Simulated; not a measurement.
# Al2InN3: one candidate of a structure search, part 2 of 4

Where does this trial cell of Al2InN3 go when cell and atoms are let free?

DFT PBE, scalar-relativistic, plane waves, PAW.

## Step 4: Coarse relaxation

The input, input.yaml:

```yaml
crystal:
  lattice:
    - [-1.72824633, 1.72824633, 7.33232819]
    - [1.72824633, -1.72824633, 7.33232819]
    - [1.72824633, 1.72824633, -7.33232819]
  atoms:
    - { symbol: Al, position: [0.83333333, 0.83333333, 0.0] }
    - { symbol: Al, position: [0.16666667, 0.16666667, 0.0] }
    - { symbol: In, position: [0.5, 0.5, 0.0] }
    - { symbol: "N", position: [0.0, 0.0, 0.0] }
    - { symbol: "N", position: [0.33333333, 0.33333333, 0.0] }
    - { symbol: "N", position: [0.66666667, 0.66666667, 0.0] }
basis:
  ecutwfc: 420
kpoints:
  mp_grid: { grid: [8, 8, 8] }
hamiltonian:
  xc: pbe
scf:
  occupations: { method: gaussian, width: 0.1 }
  lower_state_search: "off"
output:
  forces: true
  stress: true
  eigenvalues: true
relax:
  adjacent_minimum: "off"
  f_tol: 0.04
  max_steps: 70
  cell: { stress_tol: 0.4 }
```

Run with:

```sh
$ dft run input.yaml --threads 1 --pin off --max-ram 2560MiB --backend cpu --events-out ev --progress --plain --runs-dir out
```

Standard output:

```text
Warning: RAYON_NUM_THREADS=1 ignored (pool sized by the plan → 1); use --threads N
basis.fft_grid_basis auto: the FFT boxes are laid along the combinations [[1, 0, 1], [0, 1, 1], [0, 0, 1]] of the cell's own vectors, 3.456, 3.456 and 7.729 Å long. The dense box has 24×24×54 points. Along the cell's own vectors, as sized, it would have 54×54×54, 5.06 times as many. Of the 16 symmetry operations that the crystal satisfies within crystal.symmetry.tolerance (time reversal apart; of a slab, those that keep its plane) the dense box along the cell's own vectors carries 16, and the one as laid loses 12 of those. basis.fft_grid_basis: typed keeps the cell's own vectors: state it where this run's energies or levels are differenced outside the engine with another run's, or held beside a run that keeps those vectors.
Engine: dft, aarch64-unknown-linux-gnu
Pseudopotentials: kind: paw
Pseudopotential: Al, paw, valence charge 3, recommended cutoff 420 eV (normal), Al.paw
Pseudopotential: In, paw, valence charge 13, recommended cutoff 420 eV (normal), In.paw
Pseudopotential: N, paw, valence charge 5, recommended cutoff 420 eV (normal), N.paw
Functional definition: PBE
  parameter kappa = 0.804
  parameter beta = 0.06672455060314922
  exchange = pbe_x(kappa = kappa, mu = beta*pi^2/3)
  correlation = pbe_c(beta = beta)
Crystal: 6 atoms, lattice volume = 87.602 Å³
Basis set: ecut = 420 eV, 1689 PW (Γ), FFT grids on a1+a3, a2+a3, a3, exchange–correlation on 48×48×108 points (8 copies of the dense FFT grid, shifted against one another)
Bands: 23, of which v1, the nominal top of the filled ones, is band 17 counted from 1 (16 counted from 0)
Symmetry: 16 space group operations
Space group: I4/mmm (ITA 139), of the structure as read, at distance tolerance 4.4e-5 Å
k-points: 59 of 512
Non-local potential: Al, projectors of the file, l = 0: 2, l = 1: 2, l = 2: 1
Non-local potential: In, projectors of the file, l = 0: 2, l = 1: 2, l = 2: 2, l = 3: 2
Non-local potential: N, projectors of the file, l = 0: 2, l = 1: 2, l = 2: 1
PAW form: soft (Blöchl's): semilocal exchange-correlation on the pseudo side does not see the compensation charge
PAW one-centre angular grid: Al, 110 points (default); XC on 64 Gauss nodes
PAW one-centre angular grid: In, 590 points (default); XC on 64 Gauss nodes
PAW one-centre angular grid: N, 110 points (default); XC on 64 Gauss nodes
Initial density: superposition of atomic densities (neutral atoms: chi_scale 0, normalization atom), corrected by the library's trained network
Initial wavefunctions: pseudopotential atomic-orbital guess
Functional: x = pbe(κ = 0.804, μ = 0.2195149727645171), c = pbe(β = 0.06672455060314922)
SCF iter   1: F=—  HF=-7823.481547 eV  |F-HF|=—  |Δ(HF+E_count)|=         —  Δρ=2.29e-3  dr2=8.07e-3  ethr=1.77e-3  ⟨swp⟩=6.3  Hψ=6841  notcnv=0
preconditioner: auto → Resta (q_TF=auto, 2.330 Å⁻¹)  ε∞=4.7  [insulator: Δε(μ)=0.142 eV  Ē_g=11.956 eV  σ=0.100 eV  W_gap=0.63  n_scr=20 (ndim 8)  ℏωp=23.1 eV  f_vac=0.000  D(μ)=0.29/eV (n_scr^D=0)  ε∞_Penn≈4.7]
SCF iter   2: F=—  HF=-7823.480017 eV  |F-HF|=—  |Δ(HF+E_count)|=   1.53e-3  Δρ=1.00e-3  dr2=1.55e-3  ethr=2.37e-5  ⟨swp⟩=1.7  Hψ=1926  notcnv=0
SCF iter   3: F=—  HF=-7823.479895 eV  |F-HF|=—  |Δ(HF+E_count)|=   1.22e-4  Δρ=2.48e-4  dr2=8.03e-5  ethr=4.55e-6  ⟨swp⟩=2.3  Hψ=1649  notcnv=0
SCF iter   4: F=—  HF=-7823.479949 eV  |F-HF|=—  |Δ(HF+E_count)|=   5.41e-5  Δρ=7.52e-5  dr2=5.36e-6  ethr=2.36e-7  ⟨swp⟩=2.6  Hψ=2337  notcnv=0
SCF iter   5: F=—  HF=-7823.479949 eV  |F-HF|=—  |Δ(HF+E_count)|=   1.92e-7  Δρ=1.92e-5  dr2=3.32e-7  ethr=1.58e-8  ⟨swp⟩=2.5  Hψ=2356  notcnv=0
SCF iter   6: F=-7823.479949 eV  HF=-7823.479949 eV  |F-HF|=3.57e-10  |Δ(HF+E_count)|=   6.17e-8  Δρ=3.22e-6  dr2=7.94e-9  ethr=2.94e-10  ⟨swp⟩=8.3  Hψ=5615  notcnv=0
SCF 1 converged in 6 iterations: F = -7823.479949 eV  dr2 = 7.94e-9
relax step   1: F+E_penalty+E_count = -7823.47994921 eV  Δ(F+E_penalty+E_count) = +0.000e0 eV  max|allowed force component| = 8.192e-1 eV/Å  Δτ_max = 0.0000 Å  P = -33.327 GPa  Ω = 87.602 Å³  (6 SCF iters, dr2 threshold 1.00e-7 eV, accepted)
Crystal: 6 atoms, lattice volume = 75.407 Å³
Basis set: ecut = 420 eV, 1491 PW (Γ), FFT grids on a1+a3, a2+a3, a3, exchange–correlation on 48×48×108 points (8 copies of the dense FFT grid, shifted against one another)
Initial density: handed on by an earlier stage of this run
Initial wavefunctions: those handed on with the density
iter 1 solved again at ethr=1.09e-3 eV; its pass at ethr=3.10e-3 eV (dr2=3.69e-1 eV) is discarded
SCF iter   1: F=—  HF=-7826.049983 eV  |F-HF|=—  |Δ(HF+E_count)|=         —  Δρ=1.98e-2  dr2=3.69e-1  ethr=1.09e-3  ⟨swp⟩=1.0  Hψ=7739  notcnv=0
preconditioner: auto → Resta (q_TF=auto, 2.389 Å⁻¹)  ε∞=4.6  [insulator: Δε(μ)=0.636 eV  Ē_g=13.113 eV  σ=0.100 eV  W_gap=1.00  n_scr=20 (ndim 8)  ℏωp=24.9 eV  f_vac=0.000  D(μ)=0.00/eV (n_scr^D=0)  ε∞_Penn≈4.6]
SCF iter   2: F=—  HF=-7825.970564 eV  |F-HF|=—  |Δ(HF+E_count)|=   7.94e-2  Δρ=7.53e-3  dr2=6.01e-2  ethr=1.08e-3  ⟨swp⟩=2.8  Hψ=2189  notcnv=0
SCF iter   3: F=—  HF=-7825.957347 eV  |F-HF|=—  |Δ(HF+E_count)|=   1.32e-2  Δρ=1.87e-3  dr2=2.26e-3  ethr=1.77e-4  ⟨swp⟩=2.0  Hψ=1836  notcnv=0
SCF iter   4: F=—  HF=-7825.957205 eV  |F-HF|=—  |Δ(HF+E_count)|=   1.43e-4  Δρ=1.86e-4  dr2=1.82e-5  ethr=6.63e-6  ⟨swp⟩=2.3  Hψ=2006  notcnv=0
SCF iter   5: F=—  HF=-7825.957137 eV  |F-HF|=—  |Δ(HF+E_count)|=   6.79e-5  Δρ=4.57e-5  dr2=1.06e-6  ethr=5.37e-8  ⟨swp⟩=2.1  Hψ=2194  notcnv=0
SCF iter   6: F=-7825.957137 eV  HF=-7825.957137 eV  |F-HF|=8.85e-9  |Δ(HF+E_count)|=   5.80e-7  Δρ=7.43e-6  dr2=3.46e-8  ethr=1.76e-9  ⟨swp⟩=6.5  Hψ=6311  notcnv=0
SCF 2 converged in 6 iterations: F = -7825.957137 eV  dr2 = 3.46e-8
relax step   2: F+E_penalty+E_count = -7825.95713723 eV  Δ(F+E_penalty+E_count) = -2.477e0 eV  max|allowed force component| = 9.264e-1 eV/Å  Δτ_max = 0.0405 Å  P = -27.443 GPa  Ω = 75.407 Å³  energy of the carried Pulay correction = +2.706e-2 eV  (6 SCF iters, dr2 threshold 6.00e-7 eV, accepted)
Crystal: 6 atoms, lattice volume = 64.949 Å³
Basis set: ecut = 420 eV, 1275 PW (Γ), FFT grids on a1+a3, a2+a3, a3, exchange–correlation on 48×48×108 points (8 copies of the dense FFT grid, shifted against one another)
iter 1 solved again at ethr=1.39e-3 eV; its pass at ethr=3.10e-3 eV (dr2=4.74e-1 eV) is discarded
SCF iter   1: F=—  HF=-7827.639143 eV  |F-HF|=—  |Δ(HF+E_count)|=         —  Δρ=2.48e-2  dr2=4.73e-1  ethr=1.39e-3  ⟨swp⟩=1.0  Hψ=8037  notcnv=0
preconditioner: auto → none  [insulator: Δε(μ)=1.709 eV  Ē_g=14.303 eV  σ=0.100 eV  W_gap=1.00  n_scr=12 (ndim 8)  ℏωp=26.9 eV  f_vac=0.000  D(μ)=0.00/eV (n_scr^D=0)  ε∞_Penn≈4.5]
SCF iter   2: F=—  HF=-7827.508667 eV  |F-HF|=—  |Δ(HF+E_count)|=   1.30e-1  Δρ=5.35e-3  dr2=1.99e-2  ethr=1.39e-3  ⟨swp⟩=2.1  Hψ=2208  notcnv=0
SCF iter   3: F=—  HF=-7827.504263 eV  |F-HF|=—  |Δ(HF+E_count)|=   4.40e-3  Δρ=1.95e-3  dr2=1.60e-3  ethr=5.87e-5  ⟨swp⟩=2.1  Hψ=1816  notcnv=0  defer=1
SCF iter   4: F=—  HF=-7827.504104 eV  |F-HF|=—  |Δ(HF+E_count)|=   1.59e-4  Δρ=3.73e-4  dr2=1.53e-4  ethr=4.72e-6  ⟨swp⟩=2.1  Hψ=1877  notcnv=0  defer=2
SCF iter   5: F=—  HF=-7827.504126 eV  |F-HF|=—  |Δ(HF+E_count)|=   2.18e-5  Δρ=5.55e-5  dr2=1.60e-6  ethr=4.49e-7  ⟨swp⟩=2.0  Hψ=1863  notcnv=0  defer=2
SCF iter   6: F=-7827.504126 eV  HF=-7827.504126 eV  |F-HF|=1.47e-8  |Δ(HF+E_count)|=   2.18e-7  Δρ=1.51e-5  dr2=6.45e-8  ethr=1.76e-9  ⟨swp⟩=6.7  Hψ=6525  notcnv=0
SCF 3 converged in 6 iterations: F = -7827.504126 eV  dr2 = 6.45e-8
relax step   3: F+E_penalty+E_count = -7827.50412628 eV  Δ(F+E_penalty+E_count) = -1.547e0 eV  max|allowed force component| = 4.526e-1 eV/Å  Δτ_max = 0.0718 Å  P = -10.782 GPa  Ω = 64.949 Å³  energy of the carried Pulay correction = +5.372e-2 eV  (6 SCF iters, dr2 threshold 6.00e-7 eV, accepted)
[... 11 lines left out ...]
relax step   4: F+E_penalty+E_count = -7827.53517294 eV  Δ(F+E_penalty+E_count) = -3.105e-2 eV  max|allowed force component| = 1.123e0 eV/Å  Δτ_max = 0.0635 Å  P = +8.993 GPa  Ω = 59.464 Å³  energy of the carried Pulay correction = +6.922e-2 eV  (6 SCF iters, dr2 threshold 6.00e-7 eV, accepted)
[... 12 lines left out ...]
relax step   5: F+E_penalty+E_count = -7827.65756888 eV  Δ(F+E_penalty+E_count) = -1.224e-1 eV  max|allowed force component| = 1.008e-1 eV/Å  Δτ_max = 0.0459 Å  P = +0.410 GPa  Ω = 61.252 Å³  energy of the carried Pulay correction = +6.405e-2 eV  (6 SCF iters, dr2 threshold 6.00e-7 eV, accepted)
[... 13 lines left out ...]
relax step   6: F+E_penalty+E_count = -7827.65789146 eV  Δ(F+E_penalty+E_count) = -3.226e-4 eV  max|allowed force component| = 3.337e-2 eV/Å  Δτ_max = 0.0063 Å  P = -0.084 GPa  Ω = 61.419 Å³  energy of the carried Pulay correction = +6.357e-2 eV  (6 SCF iters, dr2 threshold 6.00e-7 eV, accepted)
[... 12 lines left out ...]
relax step   7: F+E_penalty+E_count = -7827.63931986 eV  Δ(F+E_penalty+E_count) = +1.857e-2 eV  max|allowed force component| = 2.932e-2 eV/Å  Δτ_max = 0.0000 Å  P = -0.501 GPa  Ω = 61.419 Å³  stress off target by 6.97e-1 GPa  SCF on the basis re-selected at this cell (its energy is not comparable with the rows above)  (6 SCF iters)
[... 15 lines left out ...]
relax step   8: F+E_penalty+E_count = -7827.64013296 eV  Δ(F+E_penalty+E_count) = -8.131e-4 eV  max|allowed force component| = 5.439e-3 eV/Å  Δτ_max = 0.0013 Å  P = +0.000 GPa  Ω = 61.270 Å³  energy of the carried Pulay correction = +5.029e-4 eV  (6 SCF iters, dr2 threshold 6.00e-7 eV, accepted)
iter 1 solved again at ethr=6.79e-8 eV; its pass at ethr=3.10e-3 eV (dr2=2.31e-5 eV) is discarded
SCF iter   1: F=—  HF=-7827.639730 eV  |F-HF|=—  |Δ(HF+E_count)|=         —  Δρ=1.70e-5  dr2=3.81e-8  ethr=6.79e-8  ⟨swp⟩=3.1  Hψ=10644  notcnv=0
preconditioner: auto → none  [insulator: Δε(μ)=2.008 eV  Ē_g=14.714 eV  σ=0.100 eV  W_gap=1.00  n_scr=12 (ndim 8)  ℏωp=27.7 eV  f_vac=0.000  D(μ)=0.00/eV (n_scr^D=0)  ε∞_Penn≈4.5]
SCF iter   2: F=—  HF=-7827.639575 eV  |F-HF|=—  |Δ(HF+E_count)|=   1.55e-4  Δρ=8.39e-6  dr2=1.45e-8  ethr=1.12e-10  ⟨swp⟩=2.6  Hψ=2483  notcnv=0
iter 3 did not close the SCF: its close was put off for the readings that it lacked (scf_convergence_deferred on its scf_iter line)
SCF iter   3: F=-7827.639575 eV  HF=-7827.639575 eV  |F-HF|=5.24e-9  |Δ(HF+E_count)|=   1.04e-8  Δρ=4.32e-6  dr2=1.72e-9  ethr=4.25e-11  ⟨swp⟩=2.0  Hψ=1830  notcnv=0
iter 4 did not close the SCF: its close was put off for the readings that it lacked (scf_convergence_deferred on its scf_iter line)
SCF iter   4: F=-7827.639575 eV  HF=-7827.639575 eV  |F-HF|=1.26e-10  |Δ(HF+E_count)|=   5.33e-9  Δρ=6.64e-7  dr2=4.07e-11  ethr=5.06e-12  ⟨swp⟩=2.0  Hψ=2229  notcnv=0
iter 5 did not close the SCF: its close was put off for the readings that it lacked (scf_convergence_deferred on its scf_iter line)
SCF iter   5: F=-7827.639575 eV  HF=-7827.639575 eV  |F-HF|=4.55e-12  |Δ(HF+E_count)|=  1.33e-10  Δρ=1.12e-7  dr2=6.01e-12  ethr=1.00e-12  ⟨swp⟩=1.0  Hψ=1357  notcnv=0
SCF iter   6: F=-7827.639575 eV  HF=-7827.639575 eV  |F-HF|=0.00e0  |Δ(HF+E_count)|=  1.82e-12  Δρ=2.48e-8  dr2=1.68e-13  ethr=1.00e-12  ⟨swp⟩=1.3  Hψ=3217  notcnv=0
SCF 9 converged in 6 iterations: F = -7827.639575 eV  dr2 = 1.68e-13
relax step   9: F+E_penalty+E_count = -7827.63957510 eV  Δ(F+E_penalty+E_count) = +5.579e-4 eV  max|allowed force component| = 5.327e-3 eV/Å  Δτ_max = 0.0000 Å  P = -0.008 GPa  Ω = 61.270 Å³  stress off target by 1.32e-1 GPa  SCF on the basis re-selected at this cell (its energy is not comparable with the rows above)  (6 SCF iters)
basis re-selected at this cell: Δ(F+E_penalty+E_count) = +5.579e-4 eV, ΔP = -0.009 GPa vs the last step (what re-selecting the basis moved, of the pressure what is left beyond the Pulay correction that the steps carried, after the strain that the cell walked since its last selection, with what the two solves' SCF thresholds leave and, on support functions, any second-order correction that the steps lacked; it is no measure of the basis error at this ecutwfc). This SCF's stress stands 1.32e-1 GPa from its target on what of the cell is left free (relax.cell.stress_tol is 4.00e-1 GPa) and its largest allowed force component is 5.33e-3 eV/Å (relax.f_tol is 4.00e-2 eV/Å): within both
SCF converged after 6 iterations
Free energy (F): -7827.639575 eV
Harris-Foulkes:  -7827.639575 eV  (|F-HF|=0.00e0)
Internal energy: -7827.639575 eV  (E = F + TS)
E sigma→0 (E₀):  -7827.639575 eV
Fermi energy:    12.764058 eV
--- Per-component energies (eV) ---
  E_band       = 111.457247
  E_kinetic    = 693.042114
  E_local      = -1800.628999  (includes V_loc(G=0)·N_el)
  E_nonlocal   = 524.701029
  E_hartree    = 730.433805
  E_xc         = -478.502539
  E_vxc        = -391.759263  (∫ρ·V_xc dr)
  E_paw        = -5475.706290  (= ΣΔE_a)
  E_vpaw       = -374.765552  (= ΣTr[D̂ρ^β])
  E_aug_tail   = 0.000310  (compensation charges beyond the density's cutoff)
  E_ewald      = -2020.979004
  E_smearing   = -0.000000  (= −TS)
  E_closure    = 0.000000  (closes the sum)
  Σ components = -7827.639575   (vs F -7827.639575, Δ=0.00e0)
--- Forces (eV/Å), atoms counted from 1 ---
  atom   1  Al     0.00000000    -0.00000000     0.00084986
  atom   2  Al     0.00000000    -0.00000000    -0.00084986
  atom   3  In    -0.00000000     0.00000000     0.00000000
  atom   4  N      0.00000000     0.00000000    -0.00000000
  atom   5  N      0.00000000     0.00000000     0.00532733
  atom   6  N      0.00000000     0.00000000    -0.00532733
  max |Σ_I F_I| component: 1.73e-18 eV/Å
--- Stress (GPa, compression-positive) ---
        0.053434       0.000000      -0.000000
        0.000000       0.053434      -0.000000
       -0.000000       0.000000      -0.131803
  P = ⅓ Tr σ = -0.0083 GPa (-0.083 kbar)
--- Band table (eV; the first three rows and the last of 59) ---
  k-point 0: bands = ["-5.0732", "-4.2946", "-2.3999", "-2.3603", "-1.8029", "-1.8029", "-1.7278", "-0.8938", "5.9423", "7.0740", "9.0750", "9.0750", "9.1274", "9.1274", "10.7359", "11.0315", "11.0315", "13.8401", "15.1158", "16.0504", "17.1388", "19.4086", "20.5432"]
  k-point 1: bands = ["-4.7073", "-4.0437", "-2.2952", "-2.2564", "-1.9190", "-1.8411", "-1.8059", "-0.8575", "5.7658", "6.3914", "8.2657", "8.5993", "9.1908", "9.6003", "9.6814", "10.5333", "10.6409", "15.3885", "16.4222", "16.9780", "18.4295", "19.8167", "19.8455"]
  k-point 2: bands = ["-4.0371", "-3.5608", "-2.1244", "-2.0250", "-1.9980", "-1.9340", "-1.7162", "-0.4457", "5.6266", "5.7902", "6.8844", "7.3627", "7.6988", "9.4914", "9.8384", "9.9929", "10.1710", "16.2188", "17.8175", "17.9027", "18.8877", "19.3227", "19.9108"]
  k-point 58: bands = ["-4.7635", "-4.4243", "-3.1822", "-2.3999", "-1.8024", "-1.8024", "-1.7278", "0.1373", "4.9141", "8.6112", "8.6112", "8.8387", "8.8986", "9.8631", "9.8631", "10.7533", "10.7533", "13.7613", "15.9930", "16.2845", "17.0735", "19.8790", "21.9530"]
--- Relaxed structure (7 steps of the walk, 7 accepted, 2 SCFs on fresh bases) ---
  F+E_penalty+E_count = -7827.63957510 eV   max|allowed force component| = 5.327e-3 eV/Å   (the final SCF, on the basis selected at the relaxed cell)
  cell:  # Å, volume = 61.2700 Å³
    - [-1.5373243898105327, 1.5373243898105327, 6.4812220725847105]
    - [1.5373243898105327, -1.5373243898105327, 6.4812220725847105]
    - [1.5373243898105327, 1.5373243898105327, -6.4812220725847105]
  atoms:
    - { symbol: Al, position: [0.8269181528185265, 0.8269181528185265, -4.486456783143621e-34] }
    - { symbol: Al, position: [0.1730818471814734, 0.1730818471814734, 1.5236649021947434e-34] }
    - { symbol: In, position: [0.49999999999999994, 0.49999999999999994, -1.0466338489816099e-34] }
    - { symbol: N, position: [-2.4644336341539466e-21, -2.4644336341542144e-21, -1.0160886145905493e-34] }
    - { symbol: N, position: [0.3241508492343835, 0.3241508492343835, 1.1669551049654888e-34] }
    - { symbol: N, position: [0.6758491507656165, 0.6758491507656165, 2.5658748927848803e-34] }
```

Wall time 49 s (1 thread of Arm Neoverse V2, shared host); peak memory 0.41 GiB.

Relaxation path:

| step | E - E(step 1) (eV/cell) | largest force component (eV/Å) | pressure (GPa) | volume (Å³) |
| --- | --- | --- | --- | --- |
| 1 | 0.0000 | 0.8192 | -33.33 | 87.60 |
| 2 | -2.4772 | 0.9264 | -27.44 | 75.41 |
| 3 | -4.0242 | 0.4526 | -10.78 | 64.95 |
| 4 | -4.0552 | 1.1233 | 8.99 | 59.46 |
| 5 | -4.1776 | 0.1008 | 0.41 | 61.25 |
| 6 | -4.1779 | 0.0334 | -0.08 | 61.42 |
| 7 | -4.1594 | 0.0293 | -0.50 | 61.42 |
| 8 | -4.1602 | 0.0054 | 0.00 | 61.27 |
| 9 | -4.1596 | 0.0053 | -0.01 | 61.27 |

Step 1 is the start. Steps 7, 9 each repeat the geometry before them on a plane-wave basis chosen anew, so the energy can jump there without any move.

Lengths and angles in the start's conventional setting:

|  | before | after | change |
| --- | --- | --- | --- |
| a (Å) | 3.456 | 3.075 | -11.0 % |
| b (Å) | 3.456 | 3.075 | -11.0 % |
| c (Å) | 14.665 | 12.962 | -11.6 % |
| volume (Å³/atom) | 14.60 | 10.21 | -30.1 % |
| shortest distance (Å) | 2.444 | 1.958 | -19.9 % |
| space group (0.01 Å) | I4/mmm | I4/mmm | same |

Forces and stress were held to the start's 16 operations: a distortion of lower symmetry was not tested.

(Part 2 of 4 ends here.)
